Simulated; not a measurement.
# Bi3Mo: one candidate structure, part 3 of 4

Aim: relax Bi3Mo from this start, A15 type (Pm-3n, No. 223), and see where it ends.

DFT PBE, scalar-relativistic, plane waves, PAW.

### 4 The relaxation

input.yaml reads:

```yaml
crystal:
  lattice:
    - [5.9243275694, 0.0, 0.0]
    - [0.0, 5.9243275694, 0.0]
    - [0.0, 0.0, 5.9243275694]
  atoms:
    - { symbol: Bi, position: [0.0, 0.5, 0.25] }
    - { symbol: Bi, position: [0.0, 0.5, 0.75] }
    - { symbol: Bi, position: [0.25, 0.0, 0.5] }
    - { symbol: Bi, position: [0.75, 0.0, 0.5] }
    - { symbol: Bi, position: [0.5, 0.75, 0.0] }
    - { symbol: Bi, position: [0.5, 0.25, 0.0] }
    - { symbol: Mo, position: [0.0, 0.0, 0.0] }
    - { symbol: Mo, position: [0.5, 0.5, 0.5] }
basis:
  ecutwfc: 420
kpoints:
  mp_grid: { grid: [6, 6, 6] }
hamiltonian:
  xc: pbe
scf:
  occupations: { method: gaussian, width: 0.1 }
output:
  forces: true
  stress: true
  eigenvalues: true
relax:
  adjacent_minimum: "off"
  f_tol: 0.01
  max_steps: 80
  cell: { stress_tol: 0.05 }
```

On the command line:

```
$ dft run input.yaml --threads 1 --pin off --max-ram 2560MiB --backend cpu --events-out ev --progress --plain --runs-dir out
```

What it wrote:

```text
Warning: RAYON_NUM_THREADS=1 ignored (pool sized by the plan → 1); use --threads N
Engine: dft, x86_64-unknown-linux-gnu
Pseudopotentials: kind: paw
Pseudopotential: Bi, paw, valence charge 15, recommended cutoff 420 eV (normal), Bi.paw
Pseudopotential: Mo, paw, valence charge 14, recommended cutoff 420 eV (normal), Mo.paw
Functional definition: PBE
  parameter kappa = 0.804
  parameter beta = 0.06672455060314922
  exchange = pbe_x(kappa = kappa, mu = beta*pi^2/3)
  correlation = pbe_c(beta = beta)
Crystal: 8 atoms, lattice volume = 207.930 Å³
Basis set: ecut = 420 eV, 4067 PW (Γ), exchange–correlation on 80×80×80 points (8 copies of the dense FFT grid, shifted against one another)
Bands: 71, of which v1, the nominal top of the filled ones, is band 59 counted from 1 (58 counted from 0)
Symmetry: 48 space group operations
Space group: Pm-3n (ITA 223), of the structure as read, at distance tolerance 5.9e-5 Å
k-points: 20 of 216
Non-local potential: Bi, projectors of the file, l = 0: 2, l = 1: 2, l = 2: 2, l = 3: 2
Non-local potential: Mo, projectors of the file, l = 0: 3, l = 1: 2, l = 2: 2, l = 3: 1
PAW form: soft (Blöchl's): semilocal exchange-correlation on the pseudo side does not see the compensation charge
PAW one-centre angular grid: Bi, 590 points (default); XC on 64 Gauss nodes
PAW one-centre angular grid: Mo, 590 points (default); XC on 64 Gauss nodes
Initial density: superposition of atomic densities (neutral atoms: chi_scale 0, normalization atom), corrected by the library's trained network
Initial wavefunctions: pseudopotential atomic-orbital guess
Functional: x = pbe(κ = 0.804, μ = 0.2195149727645171), c = pbe(β = 0.06672455060314922)
SCF iter   1: F=—  HF=-84285.743687 eV  |F-HF|=—  |Δ(HF+E_count)|=         —  Δρ=6.42e-3  dr2=2.87e-2  ethr=1.77e-3  ⟨swp⟩=6.7  Hψ=5233  notcnv=0
preconditioner: auto → Kerker (q_TF=auto, 2.482 Å⁻¹)  [metal: Δε(μ)=0.070 eV  Ē_g=17.314 eV  σ=0.100 eV  W_gap=0.37  n_scr=56 (ndim 8)  ℏωp=26.0 eV  f_vac=0.000  D(μ)=6.66/eV (n_scr^D=56)]
SCF iter   2: F=—  HF=-84285.746721 eV  |F-HF|=—  |Δ(HF+E_count)|=   3.03e-3  Δρ=3.72e-3  dr2=1.16e-2  ethr=2.44e-5  ⟨swp⟩=1.5  Hψ=1687  notcnv=0
SCF iter   3: F=—  HF=-84285.747540 eV  |F-HF|=—  |Δ(HF+E_count)|=   8.19e-4  Δρ=2.66e-4  dr2=8.95e-5  ethr=9.80e-6  ⟨swp⟩=1.9  Hψ=1423  notcnv=0
SCF iter   4: F=—  HF=-84285.747631 eV  |F-HF|=—  |Δ(HF+E_count)|=   9.02e-5  Δρ=9.80e-5  dr2=1.21e-5  ethr=7.59e-8  ⟨swp⟩=2.9  Hψ=2566  notcnv=0
SCF iter   5: F=—  HF=-84285.747637 eV  |F-HF|=—  |Δ(HF+E_count)|=   6.10e-6  Δρ=1.39e-5  dr2=3.95e-7  ethr=1.03e-8  ⟨swp⟩=2.0  Hψ=1678  notcnv=0
SCF iter   6: F=-84285.747637 eV  HF=-84285.747637 eV  |F-HF|=5.37e-9  |Δ(HF+E_count)|=   4.86e-8  Δρ=3.49e-6  dr2=1.80e-8  ethr=8.47e-11  ⟨swp⟩=8.4  Hψ=5318  notcnv=0
SCF 1 converged in 6 iterations: F = -84285.747637 eV  dr2 = 1.80e-8
relax step   1: F+E_penalty+E_count = -84285.74763685 eV  Δ(F+E_penalty+E_count) = +0.000e0 eV  max|allowed force component| = 8.269e-17 eV/Å  Δτ_max = 0.0000 Å  P = -0.098 GPa  Ω = 207.930 Å³  (6 SCF iters, dr2 threshold 1.00e-7 eV, accepted)
Crystal: 8 atoms, lattice volume = 207.373 Å³
Basis set: ecut = 420 eV, 3959 PW (Γ), exchange–correlation on 80×80×80 points (8 copies of the dense FFT grid, shifted against one another)
Initial density: handed on by an earlier stage of this run
Initial wavefunctions: those handed on with the density
iter 1 solved again at ethr=2.58e-8 eV; its pass at ethr=3.10e-3 eV (dr2=3.04e-5 eV) is discarded
SCF iter   1: F=—  HF=-84285.747690 eV  |F-HF|=—  |Δ(HF+E_count)|=         —  Δρ=6.85e-5  dr2=1.85e-5  ethr=2.58e-8  ⟨swp⟩=3.0  Hψ=6435  notcnv=0
preconditioner: auto → Kerker (q_TF=auto, 2.484 Å⁻¹)  [metal: Δε(μ)=0.080 eV  Ē_g=17.306 eV  σ=0.100 eV  W_gap=0.41  n_scr=56 (ndim 8)  ℏωp=26.0 eV  f_vac=0.000  D(μ)=6.42/eV (n_scr^D=32)]
SCF iter   2: F=—  HF=-84285.747749 eV  |F-HF|=—  |Δ(HF+E_count)|=   5.92e-5  Δρ=4.44e-5  dr2=7.33e-6  ethr=1.56e-8  ⟨swp⟩=1.0  Hψ=1420  notcnv=0
SCF iter   3: F=—  HF=-84285.747748 eV  |F-HF|=—  |Δ(HF+E_count)|=   1.11e-6  Δρ=7.79e-6  dr2=1.65e-7  ethr=6.22e-9  ⟨swp⟩=2.1  Hψ=1659  notcnv=0
iter 4 did not close the SCF: its close was put off for the readings that it lacked (scf_convergence_deferred on its scf_iter line)
SCF iter   4: F=-84285.747748 eV  HF=-84285.747748 eV  |F-HF|=1.76e-9  |Δ(HF+E_count)|=   2.16e-8  Δρ=1.70e-6  dr2=6.52e-9  ethr=1.40e-10  ⟨swp⟩=2.1  Hψ=1950  notcnv=0
iter 5 did not close the SCF: its close was put off for the readings that it lacked (scf_convergence_deferred on its scf_iter line)
SCF iter   5: F=-84285.747748 eV  HF=-84285.747748 eV  |F-HF|=0.00e0  |Δ(HF+E_count)|=  8.00e-10  Δρ=6.11e-7  dr2=8.65e-10  ethr=5.52e-12  ⟨swp⟩=2.0  Hψ=2140  notcnv=0
SCF iter   6: F=-84285.747748 eV  HF=-84285.747748 eV  |F-HF|=0.00e0  |Δ(HF+E_count)|=  8.73e-11  Δρ=1.23e-7  dr2=2.90e-11  ethr=1.00e-12  ⟨swp⟩=1.6  Hψ=3996  notcnv=0
SCF 2 converged in 6 iterations: F = -84285.747748 eV  dr2 = 2.90e-11
relax step   2: F+E_penalty+E_count = -84285.74774794 eV  Δ(F+E_penalty+E_count) = -1.111e-4 eV  max|allowed force component| = 1.223e-16 eV/Å  Δτ_max = 0.0000 Å  P = +0.110 GPa  Ω = 207.373 Å³  energy of the carried Pulay correction = +1.317e-4 eV  (6 SCF iters, dr2 threshold 2.39e-8 eV, rejected (line search))
Crystal: 8 atoms, lattice volume = 207.668 Å³
iter 1 solved again at ethr=6.79e-9 eV; its pass at ethr=3.10e-3 eV (dr2=8.02e-6 eV) is discarded
SCF iter   1: F=—  HF=-84285.747731 eV  |F-HF|=—  |Δ(HF+E_count)|=         —  Δρ=3.67e-5  dr2=5.01e-6  ethr=6.79e-9  ⟨swp⟩=3.0  Hψ=6468  notcnv=0
preconditioner: auto → Kerker (q_TF=auto, 2.483 Å⁻¹)  [metal: Δε(μ)=0.080 eV  Ē_g=17.301 eV  σ=0.100 eV  W_gap=0.41  n_scr=56 (ndim 8)  ℏωp=26.0 eV  f_vac=0.000  D(μ)=6.48/eV (n_scr^D=56)]
SCF iter   2: F=—  HF=-84285.747780 eV  |F-HF|=—  |Δ(HF+E_count)|=   4.89e-5  Δρ=2.36e-5  dr2=2.10e-6  ethr=4.25e-9  ⟨swp⟩=1.0  Hψ=1420  notcnv=0
SCF iter   3: F=—  HF=-84285.747779 eV  |F-HF|=—  |Δ(HF+E_count)|=   3.11e-7  Δρ=4.27e-6  dr2=4.93e-8  ethr=1.78e-9  ⟨swp⟩=2.2  Hψ=1722  notcnv=0
SCF iter   4: F=—  HF=-84285.747779 eV  |F-HF|=—  |Δ(HF+E_count)|=   8.35e-9  Δρ=9.75e-7  dr2=2.53e-9  ethr=4.18e-11  ⟨swp⟩=2.0  Hψ=1838  notcnv=0
SCF iter   5: F=—  HF=-84285.747779 eV  |F-HF|=—  |Δ(HF+E_count)|=  1.16e-10  Δρ=3.62e-7  dr2=2.63e-10  ethr=2.14e-12  ⟨swp⟩=1.1  Hψ=1478  notcnv=0
SCF iter   6: F=-84285.747779 eV  HF=-84285.747779 eV  |F-HF|=5.82e-11  |Δ(HF+E_count)|=  1.02e-10  Δρ=6.11e-8  dr2=8.26e-12  ethr=1.00e-12  ⟨swp⟩=4.8  Hψ=5009  notcnv=0
SCF 3 converged in 6 iterations: F = -84285.747779 eV  dr2 = 8.26e-12
relax step   3: F+E_penalty+E_count = -84285.74777923 eV  Δ(F+E_penalty+E_count) = -1.424e-4 eV  max|allowed force component| = 1.242e-16 eV/Å  Δτ_max = 0.0000 Å  P = -0.000 GPa  Ω = 207.668 Å³  energy of the carried Pulay correction = +6.196e-5 eV  (6 SCF iters, accepted)
Initial wavefunctions: pseudopotential atomic-orbital guess (no wavefunctions were taken with the density)
iter 1 solved again at ethr=1.16e-7 eV; its pass at ethr=3.10e-3 eV (dr2=1.36e-4 eV) is discarded
SCF iter   1: F=—  HF=-84285.747697 eV  |F-HF|=—  |Δ(HF+E_count)|=         —  Δρ=1.81e-6  dr2=3.47e-9  ethr=1.16e-7  ⟨swp⟩=3.9  Hψ=9298  notcnv=0
eigensolver tolerance schedule: the retry pair's looser diagonalisation over-reported the residual by 39372.71 of it (diagonalisation noise at an unbounded share of the residual, at the tolerance the schedule requests for it); recorded, not acted on — ethr = c·dr2/N_el stays at c = 1.0e-1
preconditioner: auto → Kerker (q_TF=auto, 2.483 Å⁻¹)  [metal: Δε(μ)=0.080 eV  Ē_g=17.301 eV  σ=0.100 eV  W_gap=0.41  n_scr=56 (ndim 8)  ℏωp=26.0 eV  f_vac=0.000  D(μ)=6.47/eV (n_scr^D=56)]
SCF iter   2: F=—  HF=-84285.747730 eV  |F-HF|=—  |Δ(HF+E_count)|=   3.29e-5  Δρ=1.06e-6  dr2=6.27e-10  ethr=2.94e-12  ⟨swp⟩=4.0  Hψ=4163  notcnv=0
SCF iter   3: F=—  HF=-84285.747730 eV  |F-HF|=—  |Δ(HF+E_count)|=  1.89e-10  Δρ=5.95e-7  dr2=2.61e-10  ethr=1.00e-12  ⟨swp⟩=1.0  Hψ=1420  notcnv=0
iter 4 did not close the SCF: its close was put off for the readings that it lacked (scf_convergence_deferred on its scf_iter line)
SCF iter   4: F=-84285.747730 eV  HF=-84285.747730 eV  |F-HF|=4.37e-11  |Δ(HF+E_count)|=  8.73e-11  Δρ=1.29e-7  dr2=3.28e-11  ethr=1.00e-12  ⟨swp⟩=1.0  Hψ=1420  notcnv=0
iter 5 did not close the SCF: its close was put off for the readings that it lacked (scf_convergence_deferred on its scf_iter line)
SCF iter   5: F=-84285.747730 eV  HF=-84285.747730 eV  |F-HF|=1.46e-11  |Δ(HF+E_count)|=  1.46e-11  Δρ=6.51e-8  dr2=1.02e-11  ethr=1.00e-12  ⟨swp⟩=1.0  Hψ=1420  notcnv=0
iter 6 did not close the SCF: its close was put off for the readings that it lacked (scf_convergence_deferred on its scf_iter line)
SCF iter   6: F=-84285.747730 eV  HF=-84285.747730 eV  |F-HF|=5.82e-11  |Δ(HF+E_count)|=  2.91e-11  Δρ=2.55e-8  dr2=1.37e-12  ethr=1.00e-12  ⟨swp⟩=1.0  Hψ=1420  notcnv=0
iter 7 did not close the SCF: its close was put off for the readings that it lacked (scf_convergence_deferred on its scf_iter line)
SCF iter   7: F=-84285.747730 eV  HF=-84285.747730 eV  |F-HF|=0.00e0  |Δ(HF+E_count)|=  1.46e-11  Δρ=5.26e-9  dr2=5.10e-14  ethr=1.00e-12  ⟨swp⟩=1.0  Hψ=1420  notcnv=0
SCF iter   8: F=-84285.747730 eV  HF=-84285.747730 eV  |F-HF|=1.46e-11  |Δ(HF+E_count)|=    0.00e0  Δρ=8.06e-10  dr2=1.87e-15  ethr=1.00e-12  ⟨swp⟩=2.3  Hψ=3385  notcnv=0
SCF 4 converged in 8 iterations: F = -84285.747730 eV  dr2 = 1.87e-15
relax step   4: F+E_penalty+E_count = -84285.74773022 eV  Δ(F+E_penalty+E_count) = +4.902e-5 eV  max|allowed force component| = 7.286e-17 eV/Å  Δτ_max = 0.0000 Å  P = -0.000 GPa  Ω = 207.668 Å³  stress off target by 1.69e-4 GPa  SCF on the basis re-selected at this cell (its energy is not comparable with the rows above)  (8 SCF iters)
basis re-selected at this cell: Δ(F+E_penalty+E_count) = +4.902e-5 eV, ΔP = +0.000 GPa vs the last step (what re-selecting the basis moved, of the pressure what is left beyond the Pulay correction that the steps carried, after the strain that the cell walked since its last selection, with what the two solves' SCF thresholds leave and, on support functions, any second-order correction that the steps lacked; it is no measure of the basis error at this ecutwfc). This SCF's stress stands 1.69e-4 GPa from its target on what of the cell is left free (relax.cell.stress_tol is 5.00e-2 GPa) and its largest allowed force component is 7.29e-17 eV/Å (relax.f_tol is 1.00e-2 eV/Å): within both
SCF converged after 8 iterations
Free energy (F): -84285.747730 eV
Harris-Foulkes:  -84285.747730 eV  (|F-HF|=1.46e-11)
Internal energy: -84285.715361 eV  (E = F + TS)
E sigma→0 (E₀):  -84285.731546 eV
Entropy (-TS):   -0.032369 eV (-4.046 meV/atom)
Fermi energy:    13.872940 eV
--- Per-component energies (eV) ---
  E_band       = -596.875374
  E_kinetic    = 2695.155542
  E_local      = -9933.578420  (includes V_loc(G=0)·N_el)
  E_nonlocal   = 3652.167039
  E_hartree    = 3158.270949
  E_xc         = -1272.347636
  E_vxc        = -1320.616799  (∫ρ·V_xc dr)
  E_paw        = -70383.839796  (= ΣΔE_a)
  E_vpaw       = -2006.542116  (= ΣTr[D̂ρ^β])
  E_aug_tail   = -0.002516  (compensation charges beyond the density's cutoff)
  E_ewald      = -12201.540524
  E_smearing   = -0.032369  (= −TS)
  E_closure    = 0.000000  (closes the sum)
  Σ components = -84285.747730   (vs F -84285.747730, Δ=0.00e0)
--- Forces (eV/Å), atoms counted from 1 ---
  atom   1  Bi     0.00000000     0.00000000     0.00000000
  atom   2  Bi    -0.00000000     0.00000000    -0.00000000
  atom   3  Bi    -0.00000000     0.00000000     0.00000000
  atom   4  Bi     0.00000000    -0.00000000     0.00000000
  atom   5  Bi     0.00000000    -0.00000000     0.00000000
  atom   6  Bi    -0.00000000     0.00000000     0.00000000
  atom   7  Mo     0.00000000     0.00000000    -0.00000000
  atom   8  Mo     0.00000000    -0.00000000     0.00000000
  max |Σ_I F_I| component: 2.43e-17 eV/Å
--- Stress (GPa, compression-positive) ---
       -0.000169      -0.000000       0.000000
       -0.000000      -0.000169       0.000000
        0.000000       0.000000      -0.000169
  P = ⅓ Tr σ = -0.0002 GPa (-0.002 kbar)
--- Band table (eV; the first three rows and the last of 20) ---
  k-point 0: bands = ["-46.9014", "-46.9014", "-20.9743", "-20.9743", "-20.9743", "-20.9736", "-20.9736", "-20.9736", "-9.4673", "-9.4554", "-9.4554", "-9.2010", "-9.2010", "-9.2010", "-9.1176", "-9.1176", "-9.1176", "-9.0170", "-8.9784", "-8.9784", "-8.9784", "-8.9698", "-8.9698", "-8.9537", "-8.9276", "-8.9276", "-8.9276", "-8.9122", "-8.9122", "-8.9122", "-8.9016", "-8.9016", "-8.9016", "-8.8897", "-8.8897", "-8.7722", "-8.7722", "-8.7722", "0.0927", "2.3248", "2.3248", "4.6295", "4.6295", "4.6295", "8.9122", "8.9122", "9.4440", "9.8381", "9.8381", "9.8381", "11.2732", "11.2732", "11.2732", "12.8579", "12.8579", "12.8579", "13.6946", "13.6946", "13.6946", "14.1503", "14.1503", "14.5746", "14.5746", "15.8220", "16.5026", "16.5089", "16.5089", "16.5089", "17.2269", "17.2269", "17.2269"]
  k-point 1: bands = ["-46.9014", "-46.9014", "-20.9743", "-20.9742", "-20.9742", "-20.9737", "-20.9737", "-20.9737", "-9.4633", "-9.4559", "-9.4135", "-9.1976", "-9.1927", "-9.1927", "-9.1257", "-9.1106", "-9.1106", "-9.0121", "-8.9816", "-8.9816", "-8.9774", "-8.9684", "-8.9674", "-8.9514", "-8.9293", "-8.9263", "-8.9263", "-8.9228", "-8.9228", "-8.9170", "-8.9117", "-8.9068", "-8.9068", "-8.8866", "-8.8840", "-8.8187", "-8.7708", "-8.7708", "0.2020", "2.1191", "2.4246", "4.3436", "4.6409", "4.6409", "8.6585", "8.9361", "9.6178", "9.6178", "9.8722", "10.6101", "11.3649", "11.5890", "11.5890", "12.7121", "12.7372", "12.9202", "12.9202", "13.6997", "13.6997", "14.1736", "14.2818", "14.5554", "14.8043", "16.1817", "16.4865", "16.4865", "16.5048", "16.5770", "16.5770", "16.6984", "17.0288"]
  k-point 2: bands = ["-46.9014", "-46.9014", "-20.9743", "-20.9741", "-20.9741", "-20.9740", "-20.9738", "-20.9738", "-9.4614", "-9.4573", "-9.2901", "-9.1871", "-9.1777", "-9.1777", "-9.1450", "-9.0850", "-9.0850", "-8.9993", "-8.9944", "-8.9944", "-8.9769", "-8.9655", "-8.9634", "-8.9543", "-8.9543", "-8.9498", "-8.9408", "-8.9336", "-8.9260", "-8.9259", "-8.9227", "-8.9227", "-8.9113", "-8.9113", "-8.8816", "-8.8793", "-8.7683", "-8.7683", "0.5216", "1.6087", "2.7181", "3.7636", "4.6640", "4.6640", "8.5257", "8.9145", "9.3064", "9.3064", "10.9284", "11.6250", "11.7958", "11.8218", "12.1049", "12.1049", "12.4166", "13.1089", "13.1089", "13.7221", "13.7221", "14.1219", "14.3596", "14.6372", "14.7955", "15.4519", "15.4519", "16.0073", "16.5084", "16.6906", "16.7337", "16.7931", "16.7931"]
  k-point 19: bands = ["-46.9014", "-46.9014", "-20.9741", "-20.9741", "-20.9741", "-20.9741", "-20.9741", "-20.9741", "-9.1228", "-9.1228", "-9.1228", "-9.1228", "-9.1228", "-9.1228", "-9.0554", "-9.0554", "-9.0554", "-9.0554", "-9.0554", "-9.0554", "-9.0516", "-9.0516", "-9.0516", "-9.0516", "-9.0135", "-9.0135", "-8.9555", "-8.9555", "-8.9555", "-8.9555", "-8.9555", "-8.9555", "-8.9177", "-8.9177", "-8.9177", "-8.9177", "-8.9177", "-8.9177", "2.5400", "2.5400", "2.5400", "2.5400", "2.5400", "2.5400", "8.6624", "8.6624", "12.3243", "12.3243", "12.3243", "12.3243", "12.7605", "12.7605", "12.7605", "12.7605", "12.7605", "12.7605", "13.0809", "13.0809", "13.0809", "13.0809", "13.0809", "13.0809", "15.8410", "15.8410", "15.8410", "15.8410", "15.8410", "15.8410", "17.3972", "17.3972", "17.3972"]
--- Relaxed structure (3 steps of the walk, 2 accepted, 1 SCFs on fresh bases) ---
  F+E_penalty+E_count = -84285.74773022 eV   max|allowed force component| = 7.286e-17 eV/Å   (the final SCF, on the basis selected at the relaxed cell)
  cell:  # Å, volume = 207.6677 Å³
    - [5.921834771139547, -6.419766481290786e-35, 0.0]
    - [-3.209883240645393e-35, 5.921834771139547, 0.0]
    - [0.0, 0.0, 5.921834771139547]
  atoms:
    - { symbol: Bi, position: [-4.3006481198343314e-35, 0.49999999999999994, 0.24999999999999997] }
    - { symbol: Bi, position: [-3.081566763030899e-35, 0.49999999999999994, 0.7499999999999999] }
    - { symbol: Bi, position: [0.24999999999999997, 1.8698930186385983e-35, 0.49999999999999994] }
    - { symbol: Bi, position: [0.7499999999999999, -1.9228045358609698e-35, 0.49999999999999994] }
    - { symbol: Bi, position: [0.49999999999999994, 0.7499999999999999, 3.3863371022317574e-37] }
    - { symbol: Bi, position: [0.49999999999999994, 0.24999999999999997, 3.3863371022317574e-37] }
    - { symbol: Mo, position: [5.587456218682398e-35, -4.582137391457346e-36, 1.6931685511158784e-36] }
    - { symbol: Mo, position: [0.49999999999999994, 0.49999999999999994, 0.49999999999999994] }
```

It took 72 s on 1 thread of Intel Xeon 6975P-C (Granite Rapids), shared host; peak memory 0.59 GiB.

Step by step:

```
step  E - E(step 1) (eV/cell)  largest force component (eV/Å)  pressure (GPa)  volume (Å³)
   1                   0.0000                          0.0000           -0.10       207.93
   2                  -0.0001                          0.0000            0.11       207.37
   3                  -0.0001                          0.0000            0.00       207.67
   4                  -0.0001                          0.0000            0.00       207.67
```

Step 1 is the start. Step 4 repeats the geometry before it on a plane-wave basis chosen anew for that cell, so its energy need not be comparable with the rows above. Step 2 was tried and not accepted.

|  | before | after | change |
| --- | --- | --- | --- |
| a (Å) | 5.924 | 5.922 | 0.0 % |
| b (Å) | 5.924 | 5.922 | 0.0 % |
| c (Å) | 5.924 | 5.922 | 0.0 % |
| volume (Å³/atom) | 25.99 | 25.96 | -0.1 % |
| shortest distance (Å) | 2.962 | 2.961 | 0.0 % |
| space group (0.01 Å) | Pm-3n | Pm-3n | same |

The run keeps the 48 symmetry operations of the start, so it could not have lowered the symmetry.

### 5 Reference for the rattle test

input.yaml: that of step 4 with these lines changed.

```diff
@@ -2,5 +2,5 @@
   lattice:
-    - [5.9243275694, 0.0, 0.0]
-    - [0.0, 5.9243275694, 0.0]
-    - [0.0, 0.0, 5.9243275694]
+    - [5.9218347711, 0.0, 0.0]
+    - [0.0, 5.9218347711, 0.0]
+    - [0.0, 0.0, 5.9218347711]
   atoms:
@@ -17,3 +17,3 @@
 kpoints:
-  mp_grid: { grid: [6, 6, 6] }
+  mp_grid: { grid: [4, 4, 4] }
 hamiltonian:
@@ -26,6 +26 @@
   eigenvalues: true
-relax:
-  adjacent_minimum: "off"
-  f_tol: 0.01
-  max_steps: 80
-  cell: { stress_tol: 0.05 }
```

On the command line:

```
$ dft run input.yaml --threads 1 --pin off --max-ram 2560MiB --backend cpu --events-out ev --progress --plain --runs-dir out
```

What it wrote (excerpt; [...] marks lines left out):

```text
[...]
SCF converged after 7 iterations
Free energy (F): -84285.622661 eV
[...]
E sigma→0 (E₀):  -84285.611308 eV
Entropy (-TS):   -0.022706 eV (-2.838 meV/atom)
Fermi energy:    13.893583 eV
[...]
--- Forces (eV/Å), atoms counted from 1 ---
  atom   1  Bi     0.00000000     0.00000000    -0.00000000
  atom   2  Bi     0.00000000     0.00000000     0.00000000
  atom   3  Bi    -0.00000000     0.00000000     0.00000000
[...]
  atom   5  Bi     0.00000000    -0.00000000     0.00000000
  atom   6  Bi    -0.00000000     0.00000000     0.00000000
  atom   7  Mo    -0.00000000     0.00000000     0.00000000
  atom   8  Mo     0.00000000     0.00000000     0.00000000
[...]
--- Stress (GPa, compression-positive) ---
        0.084136      -0.000000       0.000000
        0.000000       0.084136       0.000000
        0.000000       0.000000       0.084136
  P = ⅓ Tr σ = 0.0841 GPa (0.841 kbar)
--- Band table (eV; the first three rows and the last of 10) ---
[...]
```

Run time: 7.1 s. Hardware: 1 thread of Intel Xeon 6975P-C (Granite Rapids), shared host; peak memory 0.51 GiB.

[end of part 3 of 4]
